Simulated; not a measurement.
# Bi4C: what a guessed cell relaxes into

The task: take a trial cell of Bi4C to zero force and stress.

Method: DFT PBE, scalar-relativistic, plane waves, PAW.

### 1 The system as given

It takes space group Pm-3m (No. 221, cubic). The conventional cell has a = 5.473 Å, b = 5.473 Å, c = 5.473 Å, α = 90.00°, β = 90.00°, γ = 90.00°. Around Bi (site symmetry 4/mmm) lie 10 Bi at 2.74 to 3.87 Å and 4 C at 3.87 Å. Bi (site symmetry m-3m) has 6 Bi at 2.74 Å as nearest neighbours. Around C (site symmetry m-3m) lie 12 Bi at 3.87 Å.

Coordinates:

```
Bi C
1.0
     5.47273    0.00000    0.00000
     0.00000    5.47273    0.00000
     0.00000    0.00000    5.47273
Bi C
4 1
Direct
  0.00000 0.50000 0.50000
  0.50000 0.00000 0.50000
  0.50000 0.50000 0.00000
  0.50000 0.50000 0.50000
  0.00000 0.00000 0.00000
```

The cell is invented: random cell by space group and Wyckoff sites (Pm-3m, No. 221). The dimensions are guesses.

### 2 Probe: one point on a coarse mesh

Contents of input.yaml:

```yaml
crystal:
  lattice:
    - [5.47272602, 0.0, 0.0]
    - [0.0, 5.47272602, 0.0]
    - [0.0, 0.0, 5.47272602]
  atoms:
    - { symbol: Bi, position: [0.0, 0.5, 0.5] }
    - { symbol: Bi, position: [0.5, 0.0, 0.5] }
    - { symbol: Bi, position: [0.5, 0.5, 0.0] }
    - { symbol: Bi, position: [0.5, 0.5, 0.5] }
    - { symbol: C, position: [0.0, 0.0, 0.0] }
basis:
  ecutwfc: 420
kpoints:
  mp_grid: { grid: [4, 4, 4] }
hamiltonian:
  xc: pbe
scf:
  occupations: { method: gaussian, width: 0.1 }
  lower_state_search: "off"
output:
  forces: true
  stress: true
  eigenvalues: true
```

On the command line:

```sh
> dft run input.yaml --threads 1 --pin off --max-ram 2560MiB --backend cpu --events-out ev --progress --plain --runs-dir out
```

Log, cut to the lines that bear on the results:

```text
[...]
SCF converged after 7 iterations
Free energy (F): -49824.214202 eV
[...]
E sigma→0 (E₀):  -49824.199797 eV
Entropy (-TS):   -0.028810 eV (-5.762 meV/atom)
Fermi energy:    8.387246 eV
[...]
--- Forces (eV/Å), atoms counted from 1 ---
  atom   1  Bi     0.00000000     0.00000000    -0.00000000
  atom   2  Bi    -0.00000000    -0.00000000     0.00000000
  atom   3  Bi     0.00000000     0.00000000     0.00000000
  atom   4  Bi     0.00000000     0.00000000    -0.00000000
  atom   5  C     -0.00000000    -0.00000000    -0.00000000
[...]
--- Stress (GPa, compression-positive) ---
       11.446040      -0.000000       0.000000
       -0.000000      11.446040       0.000000
        0.000000       0.000000      11.446040
  P = ⅓ Tr σ = 11.4460 GPa (114.460 kbar)
--- Band table (eV; the first three rows and the last of 10) ---
[...]
```

It took 3.3 s on 1 thread of Arm Neoverse V2, shared host; peak memory 0.38 GiB.

The probe gives pressure 11.4 GPa, largest force 0.00 eV/Å, gap on this mesh none (metal). A cheap, loose relaxation comes first.

### 3 Rough relaxation on the coarse mesh

input.yaml: that of step 2 with these lines changed.

```diff
@@ -24 +24,6 @@
   eigenvalues: true
+relax:
+  adjacent_minimum: "off"
+  f_tol: 0.04
+  max_steps: 70
+  cell: { stress_tol: 0.4 }
```

On the command line:

```sh
> dft run input.yaml --threads 1 --pin off --max-ram 2560MiB --backend cpu --events-out ev --progress --plain --runs-dir out
```

Log:

```text
Warning: RAYON_NUM_THREADS=1 ignored (pool sized by the plan → 1); use --threads N
Engine: dft, aarch64-unknown-linux-gnu
Pseudopotentials: kind: paw
Pseudopotential: Bi, paw, valence charge 15, recommended cutoff 420 eV (normal), Bi.paw
Pseudopotential: C, paw, valence charge 4, recommended cutoff 420 eV (normal), C.paw
Functional definition: PBE
  parameter kappa = 0.804
  parameter beta = 0.06672455060314922
  exchange = pbe_x(kappa = kappa, mu = beta*pi^2/3)
  correlation = pbe_c(beta = beta)
Crystal: 5 atoms, lattice volume = 163.912 Å³
Basis set: ecut = 420 eV, 3191 PW (Γ), exchange–correlation on 80×80×80 points (8 copies of the dense FFT grid, shifted against one another)
Bands: 39, of which v1, the nominal top of the filled ones, is band 32 counted from 1 (31 counted from 0)
Symmetry: 48 space group operations
Space group: Pm-3m (ITA 221), of the structure as read, at distance tolerance 5.5e-5 Å
k-points: 10 of 64
Non-local potential: Bi, projectors of the file, l = 0: 2, l = 1: 2, l = 2: 2, l = 3: 2
Non-local potential: C, projectors of the file, l = 0: 2, l = 1: 2, l = 2: 1
PAW form: soft (Blöchl's): semilocal exchange-correlation on the pseudo side does not see the compensation charge
PAW one-centre angular grid: Bi, 590 points (default); XC on 64 Gauss nodes
PAW one-centre angular grid: C, 110 points (default); XC on 64 Gauss nodes
Initial density: superposition of atomic densities (neutral atoms: chi_scale 0, normalization atom), corrected by the library's trained network
Initial wavefunctions: pseudopotential atomic-orbital guess
Functional: x = pbe(κ = 0.804, μ = 0.2195149727645171), c = pbe(β = 0.06672455060314922)
SCF iter   1: F=—  HF=-49824.236246 eV  |F-HF|=—  |Δ(HF+E_count)|=         —  Δρ=4.21e-3  dr2=1.17e-1  ethr=1.77e-3  ⟨swp⟩=9.0  Hψ=1689  notcnv=0
preconditioner: auto → Kerker (q_TF=auto, 2.332 Å⁻¹)  [metal: Δε(μ)=0.020 eV  Ē_g=6.849 eV  σ=0.100 eV  W_gap=0.11  n_scr=32 (ndim 8)  ℏωp=13.6 eV  f_vac=0.003  D(μ)=6.22/eV (n_scr^D=56)]
SCF iter   2: F=—  HF=-49824.224655 eV  |F-HF|=—  |Δ(HF+E_count)|=   1.16e-2  Δρ=2.54e-3  dr2=4.32e-2  ethr=1.83e-4  ⟨swp⟩=1.0  Hψ=470  notcnv=0  defer=1
SCF iter   3: F=—  HF=-49824.214310 eV  |F-HF|=—  |Δ(HF+E_count)|=   1.03e-2  Δρ=4.65e-4  dr2=1.76e-3  ethr=6.75e-5  ⟨swp⟩=2.0  Hψ=481  notcnv=0  defer=1
SCF iter   4: F=—  HF=-49824.214138 eV  |F-HF|=—  |Δ(HF+E_count)|=   1.72e-4  Δρ=1.90e-4  dr2=1.42e-4  ethr=2.75e-6  ⟨swp⟩=2.4  Hψ=569  notcnv=0  defer=1
SCF iter   5: F=—  HF=-49824.214170 eV  |F-HF|=—  |Δ(HF+E_count)|=   3.26e-5  Δρ=7.72e-5  dr2=1.94e-5  ethr=2.21e-7  ⟨swp⟩=2.0  Hψ=481  notcnv=0  defer=1
SCF iter   6: F=—  HF=-49824.214201 eV  |F-HF|=—  |Δ(HF+E_count)|=   3.08e-5  Δρ=2.13e-5  dr2=1.03e-6  ethr=3.03e-8  ⟨swp⟩=2.0  Hψ=607  notcnv=0  defer=2
SCF iter   7: F=-49824.214202 eV  HF=-49824.214202 eV  |F-HF|=7.55e-8  |Δ(HF+E_count)|=   5.53e-7  Δρ=5.05e-6  dr2=4.94e-8  ethr=1.56e-10  ⟨swp⟩=9.0  Hψ=2141  notcnv=0
SCF 1 converged in 7 iterations: F = -49824.214202 eV  dr2 = 4.94e-8
relax step   1: F+E_penalty+E_count = -49824.21420192 eV  Δ(F+E_penalty+E_count) = +0.000e0 eV  max|allowed force component| = 3.744e-28 eV/Å  Δτ_max = 0.0000 Å  P = +11.446 GPa  Ω = 163.912 Å³  (7 SCF iters, dr2 threshold 1.00e-7 eV, accepted)
Crystal: 5 atoms, lattice volume = 189.072 Å³
Basis set: ecut = 420 eV, 3743 PW (Γ), exchange–correlation on 80×80×80 points (8 copies of the dense FFT grid, shifted against one another)
Initial density: handed on by an earlier stage of this run
Initial wavefunctions: those handed on with the density
iter 1 solved again at ethr=2.14e-4 eV; its pass at ethr=3.10e-3 eV (dr2=1.37e-1 eV) is discarded
SCF iter   1: F=—  HF=-49825.325491 eV  |F-HF|=—  |Δ(HF+E_count)|=         —  Δρ=4.97e-3  dr2=1.60e-1  ethr=2.14e-4  ⟨swp⟩=1.1  Hψ=2379  notcnv=0
eigensolver tolerance schedule calibrated: the retry pair's looser diagonalisation under-reported the residual by θ = 0.15 (0.13/decade); ethr = c·dr2/N_el runs at the constant in force after the calibration composes with the one it found (an armed cap, an earlier calibration), c = 6.4e-2
preconditioner: auto → LDOS  [metal: Δε(μ)=0.050 eV  Ē_g=6.286 eV  σ=0.100 eV  W_gap=0.27  n_scr=32 (ndim 8)  ℏωp=12.7 eV  f_vac=0.011  D(μ)=8.10/eV (n_scr^D=80)  β→1.0]
SCF iter   2: F=—  HF=-49825.312075 eV  |F-HF|=—  |Δ(HF+E_count)|=   1.34e-2  Δρ=1.76e-3  dr2=1.59e-2  ethr=1.60e-4  ⟨swp⟩=1.1  Hψ=391  notcnv=0
SCF iter   3: F=—  HF=-49825.310676 eV  |F-HF|=—  |Δ(HF+E_count)|=   1.40e-3  Δρ=1.06e-3  dr2=5.10e-3  ethr=1.58e-5  ⟨swp⟩=2.0  Hψ=683  notcnv=0
SCF iter   4: F=—  HF=-49825.309822 eV  |F-HF|=—  |Δ(HF+E_count)|=   8.54e-4  Δρ=2.02e-4  dr2=9.45e-5  ethr=5.08e-6  ⟨swp⟩=2.0  Hψ=678  notcnv=0
SCF iter   5: F=—  HF=-49825.309771 eV  |F-HF|=—  |Δ(HF+E_count)|=   5.08e-5  Δρ=4.10e-5  dr2=4.28e-6  ethr=9.41e-8  ⟨swp⟩=2.1  Hψ=717  notcnv=0
SCF iter   6: F=-49825.309773 eV  HF=-49825.309773 eV  |F-HF|=1.34e-8  |Δ(HF+E_count)|=   1.67e-6  Δρ=8.82e-6  dr2=1.64e-7  ethr=4.98e-10  ⟨swp⟩=9.1  Hψ=1874  notcnv=0
SCF 2 converged in 6 iterations: F = -49825.309773 eV  dr2 = 1.64e-7
relax step   2: F+E_penalty+E_count = -49825.30977296 eV  Δ(F+E_penalty+E_count) = -1.096e0 eV  max|allowed force component| = 6.112e-29 eV/Å  Δτ_max = 0.0000 Å  P = +3.534 GPa  Ω = 189.072 Å³  energy of the carried Pulay correction = -8.270e-3 eV  (6 SCF iters, dr2 threshold 5.00e-7 eV, accepted)
Crystal: 5 atoms, lattice volume = 202.959 Å³
Basis set: ecut = 420 eV, 3911 PW (Γ), exchange–correlation on 80×80×80 points (8 copies of the dense FFT grid, shifted against one another)
iter 1 solved again at ethr=2.19e-5 eV; its pass at ethr=3.10e-3 eV (dr2=1.40e-2 eV) is discarded
SCF iter   1: F=—  HF=-49825.494482 eV  |F-HF|=—  |Δ(HF+E_count)|=         —  Δρ=1.52e-3  dr2=1.57e-2  ethr=2.19e-5  ⟨swp⟩=2.8  Hψ=2382  notcnv=0
preconditioner: auto → LDOS  [metal: Δε(μ)=0.048 eV  Ē_g=6.063 eV  σ=0.100 eV  W_gap=0.26  n_scr=32 (ndim 8)  ℏωp=12.2 eV  f_vac=0.019  D(μ)=7.95/eV (n_scr^D=80)  β→1.0]
SCF iter   2: F=—  HF=-49825.492780 eV  |F-HF|=—  |Δ(HF+E_count)|=   1.70e-3  Δρ=5.44e-4  dr2=1.65e-3  ethr=2.19e-5  ⟨swp⟩=1.9  Hψ=403  notcnv=0
SCF iter   3: F=—  HF=-49825.492696 eV  |F-HF|=—  |Δ(HF+E_count)|=   8.36e-5  Δρ=3.42e-4  dr2=3.93e-4  ethr=2.58e-6  ⟨swp⟩=2.0  Hψ=665  notcnv=0
SCF iter   4: F=—  HF=-49825.492532 eV  |F-HF|=—  |Δ(HF+E_count)|=   1.64e-4  Δρ=4.52e-5  dr2=5.59e-6  ethr=6.14e-7  ⟨swp⟩=2.0  Hψ=675  notcnv=0
SCF iter   5: F=-49825.492533 eV  HF=-49825.492533 eV  |F-HF|=1.84e-7  |Δ(HF+E_count)|=   7.41e-7  Δρ=8.34e-6  dr2=3.20e-7  ethr=7.81e-10  ⟨swp⟩=8.4  Hψ=1880  notcnv=0
SCF 3 converged in 5 iterations: F = -49825.492533 eV  dr2 = 3.20e-7
relax step   3: F+E_penalty+E_count = -49825.49253299 eV  Δ(F+E_penalty+E_count) = -1.828e-1 eV  max|allowed force component| = 6.239e-29 eV/Å  Δτ_max = 0.0000 Å  P = +0.915 GPa  Ω = 202.959 Å³  energy of the carried Pulay correction = -1.235e-2 eV  (5 SCF iters, dr2 threshold 5.00e-7 eV, accepted)
Crystal: 5 atoms, lattice volume = 208.298 Å³
Basis set: ecut = 420 eV, 4067 PW (Γ), exchange–correlation on 80×80×80 points (8 copies of the dense FFT grid, shifted against one another)
iter 1 solved again at ethr=9.40e-7 eV; its pass at ethr=3.10e-3 eV (dr2=6.01e-4 eV) is discarded
SCF iter   1: F=—  HF=-49825.507760 eV  |F-HF|=—  |Δ(HF+E_count)|=         —  Δρ=3.51e-4  dr2=5.99e-4  ethr=9.40e-7  ⟨swp⟩=2.9  Hψ=2331  notcnv=0
preconditioner: auto → LDOS  [metal: Δε(μ)=0.048 eV  Ē_g=5.981 eV  σ=0.100 eV  W_gap=0.27  n_scr=32 (ndim 8)  ℏωp=12.1 eV  f_vac=0.023  D(μ)=8.08/eV (n_scr^D=80)  β→1.0]
SCF iter   2: F=—  HF=-49825.507676 eV  |F-HF|=—  |Δ(HF+E_count)|=   8.45e-5  Δρ=1.42e-4  dr2=1.30e-4  ethr=9.35e-7  ⟨swp⟩=2.3  Hψ=519  notcnv=0
SCF iter   3: F=—  HF=-49825.507718 eV  |F-HF|=—  |Δ(HF+E_count)|=   4.26e-5  Δρ=7.14e-5  dr2=1.84e-5  ethr=2.03e-7  ⟨swp⟩=2.0  Hψ=615  notcnv=0
SCF iter   4: F=—  HF=-49825.507713 eV  |F-HF|=—  |Δ(HF+E_count)|=   5.55e-6  Δρ=1.63e-5  dr2=5.62e-7  ethr=2.88e-8  ⟨swp⟩=2.0  Hψ=687  notcnv=0
SCF iter   5: F=-49825.507713 eV  HF=-49825.507713 eV  |F-HF|=1.58e-8  |Δ(HF+E_count)|=   1.24e-7  Δρ=2.31e-6  dr2=3.15e-8  ethr=7.81e-10  ⟨swp⟩=6.5  Hψ=1619  notcnv=0
SCF 4 converged in 5 iterations: F = -49825.507713 eV  dr2 = 3.15e-8
relax step   4: F+E_penalty+E_count = -49825.50771266 eV  Δ(F+E_penalty+E_count) = -1.518e-2 eV  max|allowed force component| = 2.385e-29 eV/Å  Δτ_max = 0.0000 Å  P = +0.101 GPa  Ω = 208.298 Å³  energy of the carried Pulay correction = -1.384e-2 eV  (5 SCF iters, dr2 threshold 5.00e-7 eV, accepted)
Initial wavefunctions: pseudopotential atomic-orbital guess (no wavefunctions were taken with the density)
iter 1 solved again at ethr=1.07e-5 eV; its pass at ethr=3.10e-3 eV (dr2=6.84e-3 eV) is discarded
SCF iter   1: F=—  HF=-49825.467369 eV  |F-HF|=—  |Δ(HF+E_count)|=         —  Δρ=1.72e-3  dr2=3.59e-3  ethr=1.07e-5  ⟨swp⟩=3.2  Hψ=2469  notcnv=0
preconditioner: auto → LDOS  [metal: Δε(μ)=0.051 eV  Ē_g=5.978 eV  σ=0.100 eV  W_gap=0.28  n_scr=32 (ndim 8)  ℏωp=12.1 eV  f_vac=0.024  D(μ)=8.13/eV (n_scr^D=80)  β→1.0]
SCF iter   2: F=—  HF=-49825.534119 eV  |F-HF|=—  |Δ(HF+E_count)|=   6.67e-2  Δρ=2.25e-4  dr2=2.29e-4  ethr=5.60e-6  ⟨swp⟩=2.0  Hψ=472  notcnv=0
SCF iter   3: F=—  HF=-49825.534090 eV  |F-HF|=—  |Δ(HF+E_count)|=   2.88e-5  Δρ=6.83e-5  dr2=1.60e-5  ethr=3.59e-7  ⟨swp⟩=2.1  Hψ=520  notcnv=0
SCF iter   4: F=—  HF=-49825.534111 eV  |F-HF|=—  |Δ(HF+E_count)|=   2.06e-5  Δρ=3.84e-5  dr2=6.09e-6  ethr=2.51e-8  ⟨swp⟩=2.0  Hψ=711  notcnv=0
SCF iter   5: F=—  HF=-49825.534137 eV  |F-HF|=—  |Δ(HF+E_count)|=   2.69e-5  Δρ=8.81e-6  dr2=2.43e-7  ethr=9.51e-9  ⟨swp⟩=3.0  Hψ=750  notcnv=0
SCF iter   6: F=—  HF=-49825.534138 eV  |F-HF|=—  |Δ(HF+E_count)|=   3.94e-7  Δρ=2.66e-6  dr2=2.91e-8  ethr=3.79e-10  ⟨swp⟩=3.0  Hψ=829  notcnv=0
SCF iter   7: F=-49825.534138 eV  HF=-49825.534138 eV  |F-HF|=4.73e-10  |Δ(HF+E_count)|=  6.48e-10  Δρ=3.48e-7  dr2=5.87e-10  ethr=5.00e-12  ⟨swp⟩=4.3  Hψ=1647  notcnv=0
SCF 5 converged in 7 iterations: F = -49825.534138 eV  dr2 = 5.87e-10
relax step   5: F+E_penalty+E_count = -49825.53413789 eV  Δ(F+E_penalty+E_count) = -2.643e-2 eV  max|allowed force component| = 1.091e-28 eV/Å  Δτ_max = 0.0000 Å  P = +0.264 GPa  Ω = 208.298 Å³  stress off target by 2.64e-1 GPa  SCF on the basis re-selected at this cell (its energy is not comparable with the rows above)  (7 SCF iters)
basis re-selected at this cell: Δ(F+E_penalty+E_count) = -2.643e-2 eV, ΔP = +0.163 GPa vs the last step (what re-selecting the basis moved, of the pressure what is left beyond the Pulay correction that the steps carried, after the strain that the cell walked since its last selection, with what the two solves' SCF thresholds leave and, on support functions, any second-order correction that the steps lacked; it is no measure of the basis error at this ecutwfc). This SCF's stress stands 2.64e-1 GPa from its target on what of the cell is left free (relax.cell.stress_tol is 4.00e-1 GPa) and its largest allowed force component is 1.09e-28 eV/Å (relax.f_tol is 4.00e-2 eV/Å): within both
SCF converged after 7 iterations
Free energy (F): -49825.534138 eV
Harris-Foulkes:  -49825.534138 eV  (|F-HF|=4.73e-10)
Internal energy: -49825.493576 eV  (E = F + TS)
E sigma→0 (E₀):  -49825.513857 eV
Entropy (-TS):   -0.040562 eV (-8.112 meV/atom)
Fermi energy:    5.499025 eV
--- Per-component energies (eV) ---
  E_band       = -700.154501
  E_kinetic    = 1276.959951
  E_local      = -8199.658808  (includes V_loc(G=0)·N_el)
  E_nonlocal   = 2268.032832
  E_hartree    = 2862.636098
  E_xc         = -643.337904
  E_vxc        = -623.016605  (∫ρ·V_xc dr)
  E_paw        = -42749.425691  (= ΣΔE_a)
  E_vpaw       = -1147.741387  (= ΣTr[D̂ρ^β])
  E_aug_tail   = -0.001719  (compensation charges beyond the density's cutoff)
  E_ewald      = -4640.698335
  E_smearing   = -0.040562  (= −TS)
  E_closure    = -0.000000  (closes the sum)
  Σ components = -49825.534138   (vs F -49825.534138, Δ=0.00e0)
--- Forces (eV/Å), atoms counted from 1 ---
  atom   1  Bi     0.00000000    -0.00000000    -0.00000000
  atom   2  Bi     0.00000000     0.00000000     0.00000000
  atom   3  Bi    -0.00000000     0.00000000     0.00000000
  atom   4  Bi    -0.00000000     0.00000000     0.00000000
  atom   5  C     -0.00000000     0.00000000     0.00000000
  max |Σ_I F_I| component: 1.07e-28 eV/Å
--- Stress (GPa, compression-positive) ---
        0.264262      -0.000000      -0.000000
       -0.000000       0.264262      -0.000000
       -0.000000      -0.000000       0.264262
  P = ⅓ Tr σ = 0.2643 GPa (2.643 kbar)
--- Band table (eV; the first three rows and the last of 10) ---
  k-point 0: bands = ["-18.1470", "-18.1470", "-17.8416", "-17.8416", "-17.8416", "-17.6974", "-17.5464", "-17.5464", "-17.5464", "-17.4789", "-17.4789", "-17.4789", "-17.4543", "-17.4543", "-17.4447", "-17.4447", "-17.4447", "-17.4385", "-17.3103", "-17.3103", "-7.8053", "-4.7107", "-4.7107", "-3.0019", "-2.4148", "0.7467", "0.7467", "0.7467", "4.9444", "4.9444", "4.9444", "5.6376", "5.6376", "5.6376", "6.5013", "6.5013", "6.5013", "9.7916", "10.0735"]
  k-point 1: bands = ["-18.1469", "-18.0799", "-17.8414", "-17.8219", "-17.8219", "-17.6869", "-17.5524", "-17.5524", "-17.5464", "-17.4939", "-17.4939", "-17.4787", "-17.4549", "-17.4522", "-17.4451", "-17.4449", "-17.4449", "-17.4404", "-17.3893", "-17.3104", "-7.6742", "-5.0437", "-4.7059", "-3.1223", "-2.7169", "0.8380", "0.8380", "2.1749", "4.7928", "4.7928", "5.1410", "5.4119", "5.5352", "5.5352", "5.9703", "6.2805", "6.2805", "9.7367", "10.2011"]
  k-point 2: bands = ["-18.1468", "-17.9989", "-17.8412", "-17.7990", "-17.7990", "-17.6547", "-17.5639", "-17.5639", "-17.5464", "-17.5076", "-17.5068", "-17.5068", "-17.4785", "-17.4520", "-17.4488", "-17.4455", "-17.4449", "-17.4449", "-17.4437", "-17.3106", "-7.5074", "-5.4344", "-4.7010", "-3.1910", "-2.8637", "0.9385", "0.9385", "3.9605", "4.5323", "4.5323", "5.2188", "5.2918", "5.7126", "5.7126", "5.9482", "5.9482", "6.1140", "6.8319", "10.3669"]
  k-point 9: bands = ["-17.8306", "-17.8306", "-17.7442", "-17.7442", "-17.7442", "-17.6561", "-17.6561", "-17.6561", "-17.5662", "-17.5662", "-17.5662", "-17.5613", "-17.5613", "-17.5613", "-17.4511", "-17.4475", "-17.4475", "-17.4475", "-17.4428", "-17.4428", "-6.5622", "-5.3803", "-5.3803", "-5.3803", "-2.8677", "3.1831", "3.1831", "3.1831", "5.6730", "5.6730", "5.6730", "5.6922", "5.6922", "6.0065", "6.0065", "6.0065", "6.6691", "7.0792", "7.0792"]
--- Relaxed structure (4 steps of the walk, 4 accepted, 1 SCFs on fresh bases) ---
  F+E_penalty+E_count = -49825.53413789 eV   max|allowed force component| = 1.091e-28 eV/Å   (the final SCF, on the basis selected at the relaxed cell)
  cell:  # Å, volume = 208.2976 Å³
    - [5.927816213649327, 3.057413786714737e-33, 5.649394503535891e-33]
    - [2.030251149708211e-33, 5.927816213649327, 7.703719777548943e-34]
    - [5.649394503535891e-33, 7.703719777548943e-34, 5.927816213649327]
  atoms:
    - { symbol: Bi, position: [-4.366851863816623e-36, 0.5, 0.5] }
    - { symbol: Bi, position: [0.5, -2.382752328254711e-37, 0.5] }
    - { symbol: Bi, position: [0.5, 0.5, -2.1994636869509993e-37] }
    - { symbol: Bi, position: [0.5, 0.5, 0.5] }
    - { symbol: C, position: [3.3885487462299956e-36, -1.7274954380168008e-36, -2.1994636895107374e-37] }
```

Wall time 20 s (1 thread of Arm Neoverse V2, shared host); peak memory 0.42 GiB.

Relaxation path:

```csv
step,energy from step 1 (eV/cell),largest force component (eV/Å),pressure (GPa),volume (Å³)
1,0.0000,0.0000,11.45,163.91
2,-1.0956,0.0000,3.53,189.07
3,-1.2783,0.0000,0.91,202.96
4,-1.2935,0.0000,0.10,208.30
5,-1.3199,0.0000,0.26,208.30
```

Step 1 is the start. Step 5 repeats the geometry before it on a plane-wave basis chosen anew for that cell, so its energy need not be comparable with the rows above.

|  | before | after | change |
| --- | --- | --- | --- |
| a (Å) | 5.473 | 5.928 | +8.3 % |
| b (Å) | 5.473 | 5.928 | +8.3 % |
| c (Å) | 5.473 | 5.928 | +8.3 % |
| volume (Å³/atom) | 32.78 | 41.66 | +27.1 % |
| shortest distance (Å) | 2.736 | 2.964 | +8.3 % |
| space group (0.01 Å) | Pm-3m | Pm-3m | same |

The run keeps the 48 symmetry operations of the start, so it could not have lowered the symmetry.

[end of part 1 of 2]
